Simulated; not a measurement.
# Ca2TeSe: a single-point run

The task is a single-point run on Ca2TeSe. The structure is shown as the input types it. The cell is built on a prototype (ordering on rocksalt) and needn't be the phase found in nature.

Method: density functional or hybrid calculation with the settings of its input, plane waves (as first typed).

2 further runs of the same task are left out: 1 for a known fault of the program, 1 that didn't finish.

**1. The starting structure**

The structure is trigonal, space group R-3m (No. 166). Conventional cell: a = 4.349 Å, b = 4.349 Å, c = 21.387 Å, α = 90.00°, β = 90.00°, γ = 120.00°. Se (site symmetry -3m) has 6 Ca at 3.01 Å as nearest neighbours. Te (site symmetry -3m) has 6 Ca at 3.15 Å as nearest neighbours. Around Ca (site symmetry 3m) lie 3 Se at 3.01 Å and 3 Te at 3.15 Å.

Structure file:

```xyz
4
Lattice="2.1746 1.2555 7.1290 -2.1746 1.2555 7.1290 0.0000 -2.5110 7.1290" Properties=species:S:1:pos:R:3 pbc="T T T"
Se    2.1746    1.2555    7.1290
Te    0.0000    0.0000   10.6935
Ca    0.0000    0.0000    5.4619
Ca    0.0000    0.0000   15.9251
```

**2. The run**

Input file input.yaml:

```yaml
crystal:
  lattice:
    - [2.174603806, 1.2555080928, 7.1289947602]
    - [-2.174603806, 1.2555080928, 7.1289947602]
    - [0.0, -2.5110161856, 7.1289947602]
  atoms:
    - { symbol: Se, position: [1.0, 0.0, 0.0] }
    - { symbol: Te, position: [0.5, 0.5, 0.5] }
    - { symbol: Ca, position: [0.2553825649, 0.2553825649, 0.2553825649] }
    - { symbol: Ca, position: [0.7446174351, 0.7446174351, 0.7446174351] }
kpoints:
  mp_grid: { grid: [6, 6, 6] }
hamiltonian:
  xc: pbe
scf:
  occupations: { method: fixed }
  n_extra_bands: 5
  max_iter: 65
output:
  forces: true
  stress: true
  eigenvalues: true
basis:
  ecutwfc: 120
```

The run is started by

```console
dft run input.yaml --threads 4 --pin off --max-ram 3686MiB --backend cpu --events-out ev --progress --plain --runs-dir out
```

Q: Will this input give a usable result? If not, why, and what should change?

This run ends as converged, with warnings (cutoff below recommended). Its log warns: «basis.ecutwfc = 120 eV is below the records' recommended 420 eV ...»

The suspect setting: basis.ecutwfc is 120. The basis cutoff is far too low: the plane waves can't represent the orbitals near the cores. The potentials' recommended cutoff is 420 eV.

Run again and compare: delete basis.ecutwfc (the default then holds).

Of two timed runs behind this (inputs of 4 atoms), the shorter took 0.66 s of wall time and the longer 2.1 s, on 4 threads of Arm Neoverse V1. Of these: PBE single point, 2.1 s. The hosts were shared, and the program was a development build.
